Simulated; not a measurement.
# NaTe2: candidate structures, part 2 of 3

Which of 2 starting structures gives the lowest energy for NaTe2? Each is relaxed alike.

DFT PBE, scalar-relativistic, plane waves, PAW.

## Step 6: A first look at the start (candidate B)

The input, input.yaml:

```yaml
crystal:
  lattice:
    - [6.4044671102, 0.0, 0.0]
    - [0.0, 6.5994749228, 0.0]
    - [0.0, 0.0, 4.3106990164]
  atoms:
    - { symbol: Na, position: [0.5, 0.5, 0.5] }
    - { symbol: Na, position: [0.0, 0.0, 0.0] }
    - { symbol: Te, position: [0.225, 0.825, 0.5] }
    - { symbol: Te, position: [0.725, 0.675, 0.0] }
    - { symbol: Te, position: [0.775, 0.175, 0.5] }
    - { symbol: Te, position: [0.275, 0.325, 0.0] }
basis:
  ecutwfc: 420
kpoints:
  mp_grid: { grid: [4, 4, 4] }
hamiltonian:
  xc: pbe
scf:
  occupations: { method: gaussian, width: 0.1 }
  lower_state_search: "off"
output:
  forces: true
  stress: true
  eigenvalues: true
```

Command:

```bash
$ dft run input.yaml --threads 1 --pin off --max-ram 2560MiB --backend cpu --events-out ev --progress --plain --runs-dir out
```

The log of the run, shortened:

```text
[...]
SCF converged after 6 iterations
Free energy (F): -30890.590136 eV
[...]
E sigma→0 (E₀):  -30890.573504 eV
Entropy (-TS):   -0.033265 eV (-5.544 meV/atom)
Fermi energy:    6.397874 eV
[...]
--- Forces (eV/Å), atoms counted from 1 ---
  atom   1  Na     0.00000000     0.00000000     0.00000000
  atom   2  Na     0.00000000     0.00000000     0.00000000
  atom   3  Te     0.01957746     0.07740488     0.00000000
  atom   4  Te     0.01957746    -0.07740488     0.00000000
  atom   5  Te    -0.01957746    -0.07740488     0.00000000
  atom   6  Te    -0.01957746     0.07740488     0.00000000
[...]
--- Stress (GPa, compression-positive) ---
        2.611772       0.000000       0.000000
        0.000000       3.651156       0.000000
        0.000000       0.000000       5.723059
  P = ⅓ Tr σ = 3.9953 GPa (39.953 kbar)
--- Band table (eV; the first three rows and the last of 27) ---
[...]
```

Wall time 17 s (1 thread of Arm Neoverse V1, shared host); peak memory 0.48 GiB.

From the probe: pressure 4.0 GPa, largest force 0.08 eV/Å, gap on this mesh none (metal). By this gap the next run takes a mesh of 6×6×10.

## Step 7: Relaxing cell and atoms (candidate B)

Changes to input.yaml since step 6:

```diff
@@ -15,3 +15,3 @@
 kpoints:
-  mp_grid: { grid: [4, 4, 4] }
+  mp_grid: { grid: [6, 6, 10] }
 hamiltonian:
@@ -20,3 +20,2 @@
   occupations: { method: gaussian, width: 0.1 }
-  lower_state_search: "off"
 output:
@@ -25 +24,10 @@
   eigenvalues: true
+  write_density: true
+  write_potential: true
+  elf: true
+  volumetric_format: npy
+relax:
+  adjacent_minimum: "off"
+  f_tol: 0.01
+  max_steps: 80
+  cell: { stress_tol: 0.05 }
```

Command:

```bash
$ dft run input.yaml --threads 1 --pin off --max-ram 2560MiB --backend cpu --events-out ev --progress --plain --runs-dir out
```

The log of the run:

```text
Warning: RAYON_NUM_THREADS=1 ignored (pool sized by the plan → 1); use --threads N
[... 9 set-up lines as earlier in the session ...]
Crystal: 6 atoms, lattice volume = 182.197 Å³
Basis set: ecut = 420 eV, 3545 PW (Γ), exchange–correlation on 90×90×60 points (8 copies of the dense FFT grid, shifted against one another)
Bands: 50, of which v1, the nominal top of the filled ones, is band 41 counted from 1 (40 counted from 0)
Symmetry: 8 space group operations
Space group: Pnnm (ITA 58), of the structure as read, at distance tolerance 5.7e-5 Å
k-points: 96 of 360
[... 8 set-up lines as earlier in the session ...]
SCF iter   1: F=—  HF=-30890.569613 eV  |F-HF|=—  |Δ(HF+E_count)|=         —  Δρ=1.45e-3  dr2=3.25e-3  ethr=1.77e-3  ⟨swp⟩=8.3  Hψ=19520  notcnv=0  defer=121
preconditioner: auto → LDOS  [metal: Δε(μ)=0.009 eV  Ē_g=8.593 eV  σ=0.100 eV  W_gap=0.05  n_scr=38 (ndim 8)  ℏωp=14.0 eV  f_vac=0.016  D(μ)=7.88/eV (n_scr^D=66)  β→1.0]
SCF iter   2: F=—  HF=-30890.567839 eV  |F-HF|=—  |Δ(HF+E_count)|=   1.77e-3  Δρ=9.20e-4  dr2=1.07e-3  ethr=3.96e-6  ⟨swp⟩=2.2  Hψ=9565  notcnv=0  defer=146
SCF iter   3: F=—  HF=-30890.567237 eV  |F-HF|=—  |Δ(HF+E_count)|=   6.03e-4  Δρ=2.08e-4  dr2=6.89e-5  ethr=1.31e-6  ⟨swp⟩=2.0  Hψ=8526  notcnv=0  defer=146
SCF iter   4: F=—  HF=-30890.567237 eV  |F-HF|=—  |Δ(HF+E_count)|=   3.18e-7  Δρ=9.18e-5  dr2=1.13e-5  ethr=8.40e-8  ⟨swp⟩=2.0  Hψ=8559  notcnv=0  defer=146
SCF iter   5: F=—  HF=-30890.567235 eV  |F-HF|=—  |Δ(HF+E_count)|=   2.24e-6  Δρ=2.56e-5  dr2=8.67e-7  ethr=1.38e-8  ⟨swp⟩=2.0  Hψ=8534  notcnv=0  defer=146
SCF iter   6: F=-30890.567235 eV  HF=-30890.567235 eV  |F-HF|=3.75e-8  |Δ(HF+E_count)|=   2.99e-7  Δρ=7.56e-6  dr2=9.25e-8  ethr=1.22e-10  ⟨swp⟩=14.7  Hψ=37750  notcnv=0
SCF 1 converged in 6 iterations: F = -30890.567235 eV  dr2 = 9.25e-8
relax step   1: F+E_penalty+E_count = -30890.56723496 eV  Δ(F+E_penalty+E_count) = +0.000e0 eV  max|allowed force component| = 9.305e-2 eV/Å  Δτ_max = 0.0000 Å  P = +3.992 GPa  Ω = 182.197 Å³  (6 SCF iters, dr2 threshold 1.00e-7 eV, accepted)
[... from here on, the SCF cycles and remarks between the steps are left out ...]
relax step   2: F+E_penalty+E_count = -30890.91161242 eV  Δ(F+E_penalty+E_count) = -3.444e-1 eV  max|allowed force component| = 1.815e-1 eV/Å  Δτ_max = 0.0324 Å  P = +1.406 GPa  Ω = 197.284 Å³  energy of the carried Pulay correction = -1.622e-3 eV  (6 SCF iters, dr2 threshold 6.00e-7 eV, accepted)
relax step   3: F+E_penalty+E_count = -30891.21337261 eV  Δ(F+E_penalty+E_count) = -3.018e-1 eV  max|allowed force component| = 3.848e-1 eV/Å  Δτ_max = 0.0772 Å  P = +0.336 GPa  Ω = 205.016 Å³  energy of the carried Pulay correction = -2.404e-3 eV  (7 SCF iters, dr2 threshold 6.00e-7 eV, accepted)
relax step   4: F+E_penalty+E_count = -30891.78986453 eV  Δ(F+E_penalty+E_count) = -5.765e-1 eV  max|allowed force component| = 7.720e-1 eV/Å  Δτ_max = 0.1030 Å  P = -0.339 GPa  Ω = 209.458 Å³  energy of the carried Pulay correction = -2.840e-3 eV  (7 SCF iters, dr2 threshold 6.00e-7 eV, accepted)
relax step   5: F+E_penalty+E_count = -30892.79894641 eV  Δ(F+E_penalty+E_count) = -1.009e0 eV  max|allowed force component| = 9.114e-1 eV/Å  Δτ_max = 0.1414 Å  P = -0.471 GPa  Ω = 211.972 Å³  energy of the carried Pulay correction = -3.082e-3 eV  (7 SCF iters, dr2 threshold 6.00e-7 eV, accepted)
relax step   6: F+E_penalty+E_count = -30893.29464849 eV  Δ(F+E_penalty+E_count) = -4.957e-1 eV  max|allowed force component| = 1.490e0 eV/Å  Δτ_max = 0.1948 Å  P = +2.912 GPa  Ω = 210.521 Å³  energy of the carried Pulay correction = -2.943e-3 eV  (7 SCF iters, dr2 threshold 6.00e-7 eV, accepted)
relax step   7: F+E_penalty+E_count = -30893.95606192 eV  Δ(F+E_penalty+E_count) = -6.614e-1 eV  max|allowed force component| = 3.728e-1 eV/Å  Δτ_max = 0.1996 Å  P = -1.210 GPa  Ω = 215.200 Å³  energy of the carried Pulay correction = -3.389e-3 eV  (7 SCF iters, dr2 threshold 6.00e-7 eV, accepted)
relax step   8: F+E_penalty+E_count = -30894.32556180 eV  Δ(F+E_penalty+E_count) = -3.695e-1 eV  max|allowed force component| = 4.962e-1 eV/Å  Δτ_max = 0.1398 Å  P = +0.220 GPa  Ω = 207.621 Å³  energy of the carried Pulay correction = -2.661e-3 eV  (7 SCF iters, dr2 threshold 6.00e-7 eV, accepted)
relax step   9: F+E_penalty+E_count = -30894.37414065 eV  Δ(F+E_penalty+E_count) = -4.858e-2 eV  max|allowed force component| = 8.098e-1 eV/Å  Δτ_max = 0.1160 Å  P = +3.093 GPa  Ω = 197.076 Å³  energy of the carried Pulay correction = -1.600e-3 eV  (6 SCF iters, dr2 threshold 6.00e-7 eV, accepted)
relax step  10: F+E_penalty+E_count = -30894.39420547 eV  Δ(F+E_penalty+E_count) = -2.006e-2 eV  max|allowed force component| = 3.716e-1 eV/Å  Δτ_max = 0.1034 Å  P = +0.755 GPa  Ω = 200.032 Å³  energy of the carried Pulay correction = -1.903e-3 eV  (7 SCF iters, dr2 threshold 6.00e-7 eV, accepted)
relax step  11: F+E_penalty+E_count = -30894.53978348 eV  Δ(F+E_penalty+E_count) = -1.456e-1 eV  max|allowed force component| = 1.912e-1 eV/Å  Δτ_max = 0.0682 Å  P = +0.468 GPa  Ω = 204.991 Å³  energy of the carried Pulay correction = -2.402e-3 eV  (6 SCF iters, dr2 threshold 6.00e-7 eV, accepted)
relax step  12: F+E_penalty+E_count = -30894.55581784 eV  Δ(F+E_penalty+E_count) = -1.603e-2 eV  max|allowed force component| = 1.330e-1 eV/Å  Δτ_max = 0.0215 Å  P = +0.319 GPa  Ω = 206.136 Å³  energy of the carried Pulay correction = -2.515e-3 eV  (5 SCF iters, dr2 threshold 6.00e-7 eV, accepted)
relax step  13: F+E_penalty+E_count = -30894.58066971 eV  Δ(F+E_penalty+E_count) = -2.485e-2 eV  max|allowed force component| = 1.287e-2 eV/Å  Δτ_max = 0.0820 Å  P = +0.010 GPa  Ω = 208.492 Å³  energy of the carried Pulay correction = -2.746e-3 eV  (6 SCF iters, dr2 threshold 6.00e-7 eV, accepted)
relax step  14: F+E_penalty+E_count = -30894.58177849 eV  Δ(F+E_penalty+E_count) = -1.109e-3 eV  max|allowed force component| = 6.553e-3 eV/Å  Δτ_max = 0.0056 Å  P = -0.034 GPa  Ω = 208.996 Å³  energy of the carried Pulay correction = -2.795e-3 eV  (5 SCF iters, dr2 threshold 1.01e-7 eV, accepted)
relax step  15: F+E_penalty+E_count = -30894.58187236 eV  Δ(F+E_penalty+E_count) = -9.388e-5 eV  max|allowed force component| = 1.433e-3 eV/Å  Δτ_max = 0.0011 Å  P = +0.005 GPa  Ω = 208.664 Å³  energy of the carried Pulay correction = -2.763e-3 eV  (5 SCF iters, dr2 threshold 6.61e-9 eV, accepted)
relax step  16: F+E_penalty+E_count = -30894.73403251 eV  Δ(F+E_penalty+E_count) = -1.522e-1 eV  max|allowed force component| = 6.936e-4 eV/Å  Δτ_max = 0.0000 Å  P = +1.237 GPa  Ω = 208.664 Å³  stress off target by 2.50e0 GPa  SCF on the basis re-selected at this cell (its energy is not comparable with the rows above)  (8 SCF iters)
relax step  17: F+E_penalty+E_count = -30894.84104505 eV  Δ(F+E_penalty+E_count) = -1.070e-1 eV  max|allowed force component| = 1.044e-1 eV/Å  Δτ_max = 0.0453 Å  P = +0.343 GPa  Ω = 218.439 Å³  energy of the carried Pulay correction = -9.312e-4 eV  (6 SCF iters, dr2 threshold 6.00e-7 eV, accepted)
relax step  18: F+E_penalty+E_count = -30894.86431433 eV  Δ(F+E_penalty+E_count) = -2.327e-2 eV  max|allowed force component| = 1.991e-1 eV/Å  Δτ_max = 0.0597 Å  P = +0.198 GPa  Ω = 229.806 Å³  energy of the carried Pulay correction = -2.249e-3 eV  (6 SCF iters, dr2 threshold 6.00e-7 eV, accepted)
relax step  19: F+E_penalty+E_count = -30894.86908232 eV  Δ(F+E_penalty+E_count) = -4.768e-3 eV  max|allowed force component| = 1.131e-1 eV/Å  Δτ_max = 0.0291 Å  P = -0.286 GPa  Ω = 231.534 Å³  energy of the carried Pulay correction = -2.449e-3 eV  (5 SCF iters, dr2 threshold 6.00e-7 eV, accepted)
relax step  20: F+E_penalty+E_count = -30894.87488491 eV  Δ(F+E_penalty+E_count) = -5.803e-3 eV  max|allowed force component| = 2.847e-2 eV/Å  Δτ_max = 0.0075 Å  P = +0.036 GPa  Ω = 228.232 Å³  energy of the carried Pulay correction = -2.023e-3 eV  (4 SCF iters, dr2 threshold 6.00e-7 eV, accepted)
relax step  21: F+E_penalty+E_count = -30894.87526150 eV  Δ(F+E_penalty+E_count) = -3.766e-4 eV  max|allowed force component| = 1.060e-3 eV/Å  Δτ_max = 0.0047 Å  P = -0.014 GPa  Ω = 228.232 Å³  energy of the carried Pulay correction = -2.017e-3 eV  (5 SCF iters, dr2 threshold 5.07e-8 eV, accepted)
relax step  22: F+E_penalty+E_count = -30894.87713792 eV  Δ(F+E_penalty+E_count) = -1.876e-3 eV  max|allowed force component| = 1.102e-3 eV/Å  Δτ_max = 0.0000 Å  P = -0.015 GPa  Ω = 228.232 Å³  stress off target by 3.02e-2 GPa  SCF on the basis re-selected at this cell (its energy is not comparable with the rows above)  (7 SCF iters)
basis re-selected at this cell: Δ(F+E_penalty+E_count) = -1.876e-3 eV, ΔP = -0.000 GPa vs the last step (what re-selecting the basis moved, of the pressure what is left beyond the Pulay correction that the steps carried, after the strain that the cell walked since its last selection, with what the two solves' SCF thresholds leave and, on support functions, any second-order correction that the steps lacked; it is no measure of the basis error at this ecutwfc). The dense FFT grid was sized anew with the basis: this SCF ran on 36×54×40 points, the steps before it on 36×54×36, so part of this shift can come from that change (see relax.cell in the input reference). This SCF's stress stands 3.02e-2 GPa from its target on what of the cell is left free (relax.cell.stress_tol is 5.00e-2 GPa) and its largest allowed force component is 1.10e-3 eV/Å (relax.f_tol is 1.00e-2 eV/Å): within both
SCF converged after 7 iterations
Free energy (F): -30894.877138 eV
Harris-Foulkes:  -30894.877138 eV  (|F-HF|=1.06e-10)
Internal energy: -30894.870635 eV  (E = F + TS)
E sigma→0 (E₀):  -30894.873886 eV
Entropy (-TS):   -0.006503 eV (-1.084 meV/atom)
Fermi energy:    5.014233 eV
--- Per-component energies (eV) ---
  E_band       = -1692.754568
  E_kinetic    = 961.595529
  E_local      = -9098.044963  (includes V_loc(G=0)·N_el)
  E_nonlocal   = -1010.560498
  E_hartree    = 4784.514863
  E_xc         = -573.539775
  E_vxc        = -514.370150  (∫ρ·V_xc dr)
  E_paw        = -19176.041537  (= ΣΔE_a)
  E_vpaw       = -1600.403644  (= ΣTr[D̂ρ^β])
  E_aug_tail   = -0.000818  (compensation charges beyond the density's cutoff)
  E_ewald      = -6782.793436
  E_smearing   = -0.006503  (= −TS)
  E_closure    = -0.000000  (closes the sum)
  Σ components = -30894.877138   (vs F -30894.877138, Δ=0.00e0)
--- Forces (eV/Å), atoms counted from 1 ---
  atom   1  Na     0.00000000     0.00000000     0.00000000
  atom   2  Na     0.00000000    -0.00000000     0.00000000
  atom   3  Te     0.00110217     0.00064883     0.00000000
  atom   4  Te     0.00110217    -0.00064883     0.00000000
  atom   5  Te    -0.00110217    -0.00064883     0.00000000
  atom   6  Te    -0.00110217     0.00064883     0.00000000
  max |Σ_I F_I| component: 0.00e0 eV/Å
--- Stress (GPa, compression-positive) ---
       -0.030186       0.000000       0.000000
        0.000000      -0.029276       0.000000
        0.000000       0.000000       0.015435
  P = ⅓ Tr σ = -0.0147 GPa (-0.147 kbar)
--- Band table (eV; the first three rows and the last of 96) ---
  k-point 0: bands = ["-47.3425", "-47.3425", "-32.0109", "-32.0108", "-31.9568", "-31.9566", "-31.9523", "-31.9522", "-31.8964", "-31.8961", "-31.8312", "-31.8308", "-31.7917", "-31.7913", "-31.6668", "-31.6667", "-31.6589", "-31.6583", "-31.6581", "-31.6579", "-31.6349", "-31.6348", "-19.2746", "-19.2744", "-19.2600", "-19.2598", "-19.2431", "-19.2429", "-7.4001", "-7.1229", "-4.2932", "-4.0514", "0.5506", "0.8697", "1.7765", "2.6684", "2.6863", "3.1082", "3.2289", "3.8927", "4.4196", "5.0288", "5.9689", "7.1577", "7.3952", "7.4761", "10.0382", "10.4376", "10.4487", "11.0738"]
[... 3 lines left out ...]
--- Relaxed structure (20 steps of the walk, 20 accepted, 2 SCFs on fresh bases) ---
  F+E_penalty+E_count = -30894.87713792 eV   max|allowed force component| = 1.102e-3 eV/Å   (the final SCF, on the basis selected at the relaxed cell)
  cell:  # Å, volume = 228.2317 Å³
    - [5.069019602354605, 0.0, 0.0]
    - [0.0, 7.904138697706485, 0.0]
    - [0.0, 0.0, 5.6963604440956965]
  atoms:
    - { symbol: Na, position: [0.5, 0.49999999999999994, 0.49999999999999994] }
    - { symbol: Na, position: [1.805743237366327e-18, 9.638119425643064e-19, 0.0] }
    - { symbol: Te, position: [0.263939516291208, 0.9084364626946885, 0.49999999999999994] }
    - { symbol: Te, position: [0.7639395162912083, 0.5915635373053117, 0.0] }
    - { symbol: Te, position: [0.7360604837087918, 0.09156353730531168, 0.49999999999999994] }
    - { symbol: Te, position: [0.23606048370879204, 0.4084364626946883, 0.0] }
```

Wall time 30 min (1 thread of Arm Neoverse V1, shared host); peak memory 0.96 GiB.

Relaxation path:

```
step  E - E(step 1) (eV/cell)  largest force component (eV/Å)  pressure (GPa)  volume (Å³)
   1                   0.0000                          0.0930            3.99       182.20
   2                  -0.3444                          0.1815            1.41       197.28
   3                  -0.6461                          0.3848            0.34       205.02
   4                  -1.2226                          0.7720           -0.34       209.46
   5                  -2.2317                          0.9114           -0.47       211.97
   6                  -2.7274                          1.4903            2.91       210.52
   7                  -3.3888                          0.3728           -1.21       215.20
   8                  -3.7583                          0.4962            0.22       207.62
   9                  -3.8069                          0.8098            3.09       197.08
  10                  -3.8270                          0.3716            0.76       200.03
  11                  -3.9725                          0.1912            0.47       204.99
  12                  -3.9886                          0.1330            0.32       206.14
  13                  -4.0134                          0.0129            0.01       208.49
  14                  -4.0145                          0.0066           -0.03       209.00
  15                  -4.0146                          0.0014            0.00       208.66
  16                  -4.1668                          0.0007            1.24       208.66
  17                  -4.2738                          0.1044            0.34       218.44
  18                  -4.2971                          0.1991            0.20       229.81
  19                  -4.3018                          0.1131           -0.29       231.53
  20                  -4.3077                          0.0285            0.04       228.23
  21                  -4.3080                          0.0011           -0.01       228.23
  22                  -4.3099                          0.0011           -0.01       228.23
```

Step 1 is the start. Steps 16, 22 each repeat the geometry before them on a plane-wave basis chosen anew, so the energy can jump there without any move.

|  | before | after | change |
| --- | --- | --- | --- |
| a (Å) | 6.404 | 5.069 | -20.9 % |
| b (Å) | 6.599 | 7.904 | +19.8 % |
| c (Å) | 4.311 | 5.696 | +32.1 % |
| volume (Å³/atom) | 30.37 | 38.04 | +25.3 % |
| shortest distance (Å) | 2.775 | 2.797 | +0.8 % |
| space group (0.01 Å) | Pnnm | Pnnm | same |

Forces and stress were held to the start's 8 operations: a distortion of lower symmetry was not tested.

Density in a lattice plane of the grid's cell (edges 5.07 and 7.90 Å, at 0.000 of the third edge), which holds Na and Te.

Values in e/Å³, 12 rows by 8 columns:
```
 1.64  0.18  0.01  0.01  0.01  0.01  0.02  0.18
 0.03  0.02  0.01  0.01  0.01  0.03  0.05  0.05
 0.07  0.02  0.01  0.01  0.04  0.16  0.29  0.22
 0.20  0.06  0.04  0.04  0.13  0.76  4.10  1.25
 0.36  0.20  0.20  0.16  0.23  2.23 15.86  4.68
 0.42  0.75  1.75  0.57  0.28  0.57  1.75  0.75
 0.36  4.68 15.86  2.23  0.23  0.16  0.20  0.20
 0.20  1.25  4.10  0.76  0.13  0.04  0.04  0.06
 0.07  0.22  0.29  0.16  0.04  0.01  0.01  0.02
 0.03  0.05  0.05  0.03  0.01  0.01  0.01  0.02
 1.64  0.18  0.02  0.01  0.01  0.01  0.01  0.18
20.72  1.94  0.02  0.01  0.01  0.01  0.02  1.94
```
Columns run along the first of these edges and rows up along the second, over one cell in 8 and 12 even steps from the bottom left corner. Atoms in the plane (fractional): Na at (0.00, 0.00), Te at (0.76, 0.59), Te at (0.24, 0.41).

ELF in the same plane.

Ten even steps from ' ' (0.00) to '@' (0.77):
```
**##**                      **##
++--                          --
                    ..----..    
..                --**%%@@@@##==
**::            ::**%%@@@@@@@@%%
**--..        ..==######**######
**==------::..::==++++--....==++
++++**####**==--++++==      ::++
**############++++++==..    --++
##**++====++**********++====++**
**++--    ..==++++++############
++++::      ==++++--==**####**++
**++==....--++++==::..::------==
**######**######==..        ..--
**%%@@@@@@@@%%**::            ::
..==##@@@@%%**--                
      ..----..                  
++--                          --
**##**                      **##
..++##::                  ::##++
```
Columns run along the first of these edges and rows up along the second, over one cell in 16 and 20 even steps from the bottom left corner. Atoms in the plane (fractional): Na at (0.00, 0.00), Te at (0.76, 0.59), Te at (0.24, 0.41).

Both are smooth fields of the valence electrons: close to the nuclei they are not physical.

The highest ELF values outside the cores: 0.87 beside Te, off the lines to its neighbours, 1.5 Å from Te; 0.61 on the Te–Te line, 1.4 Å from Te.

[end of part 2 of 3]
